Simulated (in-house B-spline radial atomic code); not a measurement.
# Er⁵⁹⁺: ionisation energy by several methods

Wanted: one ionisation energy, Er⁵⁹⁺ to configuration [He] 2s2 2p4, up the ladder of functionals.

Method: scalar-relativistic (X2C), several functionals, spin-polarised, exact exchange averaged over the configuration; spherical all-electron atom at the radial basis limit. Code: in-house B-spline radial atomic code version 1.

**1. The system**

```
element       : erbium (Z = 68)
charge        : +59
electrons     : 9
configuration : [He] 2s2 2p5
nucleus       : Fermi, rms radius 5.252 fm
```

Outer shells as boxes (Hund's rule):

[He] 2s2 2p5
```
[He] core
2s [↑↓]
2p [↑↓][↑↓][↑ ]
```

Where spins are not typed, each open shell is filled with up spins first.

**2. ωB97X**

The run's settings:

```ini
Z = 68
electrons = 9.0
configuration = [He] 2s2 2p5
hamiltonian = x2c
method = wb97x
spin_polarised = True
nucleus = fermi
rms_radius = 5.2516
mass_number = 166
atomic_mass = 165.930301067
speed_of_light = 137.035999084
exact_exchange = averaged over the configuration
```

Run with:

```console
$ python run_scf.py task.json out
```

The settings of every run stand in task.json; they run in order.

From the run's result record (rounded, not every field):

```text
{
  "status": "converged",
  "scf [iteration, energy, orbital gradient]": [
    [1, -8678.58263443, 6.54],
    [2, -8694.96244884, 0.316],
    [3, -8694.98864807, 0.151],
    [4, -8694.99460728, 0.072],
    [5, -8694.99635677, 0.00325],
    [6, -8694.99636059, 8.37e-06],
    [7, -8694.99636059, 3.77e-07]
  ],
  "energy [hartree]": {"total": -8694.99636059, "kinetic": 9875.56762112, "nuclear": -19070.3625644, "coulomb": 615.889244647, "exact_exchange": -18.2866160789, "xc": -97.8040459309},
  "orbitals [hartree, bohr; first row names the columns]": [
    ["name", "occ", "eps", "<r>", "<r^2>", "<1/r>", "r_max"],
    ["1s up", 1.0, -2298.6479, 0.019589, 0.00053357, 84.009, 0.011961],
    ["1s down", 1.0, -2298.0889, 0.019584, 0.00053322, 84.029, 0.011959],
    ["2s up", 1.0, -531.22878, 0.083728, 0.0083167, 19.979, 0.072154],
    ["2s down", 1.0, -530.26159, 0.08379, 0.0083289, 19.955, 0.072188],
    ["2p up", 3.0, -493.58565, 0.074067, 0.0066748, 17.249, 0.058045],
    ["2p down", 2.0, -492.6267, 0.074131, 0.0066871, 17.237, 0.058084]
  ],
  "sum_r [bohr^k]": {"-1": 294.1929, "1": 0.5771532, "2": 0.05111075},
  "radius_at_0.001 [bohr]": 0.3383,
  "radius_enclosing_fraction [bohr]": {"0.5": 0.06102, "0.9": 0.1167, "0.99": 0.1735},
  "slater [hartree]": {
    "F0(2s up,2s up)": 10.829,
    "F0(2s up,2s down)": 10.825,
    "F0(2s up,2p up)": 11.374,
    "G1(2s up,2p up)": 6.3356,
    "F0(2s up,2p down)": 11.37,
    "F0(2s down,2s down)": 10.821,
    "F0(2s down,2p up)": 11.369,
    "F0(2s down,2p down)": 11.365,
    "G1(2s down,2p down)": 6.3333,
    "F0(2p up,2p up)": 12.294,
    "F2(2p up,2p up)": 5.8165,
    "F0(2p up,2p down)": 12.289,
    "F2(2p up,2p down)": 5.8136,
    "F0(2p down,2p down)": 12.284,
    "F2(2p down,2p down)": 5.8106
  },
  "ionisation_energy [hartree]": 497.08354
}
```

It took 0.47 s on 1 thread, shared host.

The run also solves the next ion with the same method; the record keeps the difference, ionisation_energy. radius_at_0.001 is where the density falls to 0.001 electrons per bohr³.

Radial density 4πr²n(r) and radial functions P(r) = rR(r):

```
r (bohr)    4πr²n  2s down  2p down
 0.00110    9.356   0.7649   0.0216
 0.00148    14.01   0.9340   0.0341
 0.00199    20.62   1.1294   0.0543
 0.00266    29.50   1.3437   0.0859
 0.00357    41.18   1.5745   0.1372
 0.00479    55.25   1.7983   0.2186
 0.00643    70.31   1.9797   0.3464
 0.00863    83.35   2.0606   0.5425
  0.0116    90.15   1.9589   0.8356
  0.0155    87.40   1.5860   1.2419
  0.0208    76.56   0.8460   1.7854
  0.0280    66.66  -0.2883   2.4376
  0.0375    69.44  -1.6457   3.0731
  0.0503    83.46  -2.9067   3.5081
  0.0675    87.56  -3.5783   3.4955
  0.0905    64.15  -3.3132   2.9035
   0.121    28.39  -2.2748   1.9015
   0.163    6.077  -1.0555   0.8791
   0.219   0.5298  -0.3054   0.2633
   0.293  0.01456  -0.0484   0.0447
```

On the record's full grid the radial density has clear maxima near r = 0.012, 0.058 bohr.

X-ray form factor of the spherical density:

```
sinθ/λ (1/Å)  f (electrons)
           0          9.000
         0.1          8.996
         0.2          8.985
         0.3          8.966
         0.4          8.940
         0.6          8.866
         0.8          8.763
           1          8.634
         1.4          8.302
         1.8          7.887
         2.5          7.020
           4          5.008
           6          2.974
```

**3. PBE0**

The settings differ from step 2 so:

```diff
@@ -4,3 +4,3 @@
 hamiltonian = x2c
-method = wb97x
+method = pbe0
 spin_polarised = True
```

From the record:

```text
{
  "status": "converged",
  "scf [iteration, energy, orbital gradient]": [
    [1, -8676.66528425, 6.54],
    [2, -8692.98091292, 0.277],
    [3, -8693.00693052, 0.132],
    [4, -8693.01284947, 0.063],
    [5, -8693.0145869, 0.003],
    [6, -8693.01459071, 4.77e-06],
    [7, -8693.01459071, 3.45e-08]
  ],
  "energy [hartree]": {"total": -8693.01459071, "kinetic": 9872.58300677, "nuclear": -19067.2619933, "coulomb": 615.319163197, "exact_exchange": -27.1746122061, "xc": -86.4801551731},
  "orbitals [hartree, bohr; first row names the columns]": [
    ["name", "occ", "eps", "<r>"],
    ["1s up", 1.0, -2300.2908, 0.01959],
    ["1s down", 1.0, -2299.6549, 0.019584],
    ["2s up", 1.0, -531.65092, 0.083766],
    ["2s down", 1.0, -530.53597, 0.083837],
    ["2p up", 3.0, -493.92724, 0.074097],
    ["2p down", 2.0, -492.9325, 0.07416]
  ],
  "sum_r [bohr^k]": {"-1": 294.1397, "1": 0.577387, "2": 0.05116916},
  "ionisation_energy [hartree]": 497.009824
}
```

Wall time 0.29 s (1 thread, shared host).

**4. BHandHLYP**

The settings differ from step 3 so:

```diff
@@ -4,3 +4,3 @@
 hamiltonian = x2c
-method = pbe0
+method = bhandhlyp
 spin_polarised = True
```

From the record:

```text
{
  "status": "converged",
  "scf [iteration, energy, orbital gradient]": [
    [1, -8677.11490761, 6.6],
    [2, -8693.45912635, 0.241],
    [3, -8693.47883177, 0.116],
    [4, -8693.48337271, 0.0558],
    [5, -8693.48472917, 0.00236],
    [6, -8693.48473139, 5.12e-06],
    [7, -8693.48473139, 8e-08]
  ],
  "energy [hartree]": {"total": -8693.4847314, "kinetic": 9872.36190991, "nuclear": -19067.0773425, "coulomb": 613.827210813, "exact_exchange": -54.3536883649, "xc": -58.2428212386},
  "orbitals [hartree, bohr; first row names the columns]": [
    ["name", "occ", "eps", "<r>"],
    ["1s up", 1.0, -2305.5075, 0.019588],
    ["1s down", 1.0, -2304.7277, 0.01958],
    ["2s up", 1.0, -533.46906, 0.08374],
    ["2s down", 1.0, -532.01487, 0.083825],
    ["2p up", 3.0, -495.40541, 0.074093],
    ["2p down", 2.0, -494.35033, 0.074153]
  ],
  "sum_r [bohr^k]": {"-1": 294.1331, "1": 0.5773197, "2": 0.0511531},
  "ionisation_energy [hartree]": 497.033097
}
```

Wall time 0.49 s (1 thread, shared host).

**5. The ladder**

| method | rung | total energy (hartree) | ΔSCF (eV) | −ε highest (eV) | ΔSCF less tabulated (eV) |
| --- | --- | --- | --- | --- | --- |
| PBE0 | global hybrid | -8693.0146 | 13524.3 | 13413.4 (2p down) | +307.3 |
| BHandHLYP | global hybrid | -8693.4847 | 13525.0 | 13452.0 (2p down) | +308.0 |
| ωB97X | range-separated hybrid | -8694.9964 | 13526.3 | 13405.1 (2p down) | +309.3 |

What this shows: Tables give 13217 ± 7 eV (tabulated theoretical; NIST Atomic Spectra Database) for the ionisation energy. PBE0 misses by +307.3 eV, the least, and ωB97X by +309.3 eV (2.3 %), the most. All methods miss on the same side by much the same amount, which points to something that they share. Relativistic terms that these runs lack can be as large as the gaps between close methods, so the nearest may be so by luck. Spin-orbit coupling is left out. Open shells are averaged (over orientations, and over spins where the run is restricted), while tables refer to the lowest levels.

What each method cost (CPU seconds, one thread, shared host; runs marked * also made radial tables):

| method | CPU time | miss (eV) |
| --- | --- | --- |
| PBE0 | 0.29 s | +307.3 |
| ωB97X* | 0.47 s | +309.3 |
| BHandHLYP | 0.49 s | +308.0 |
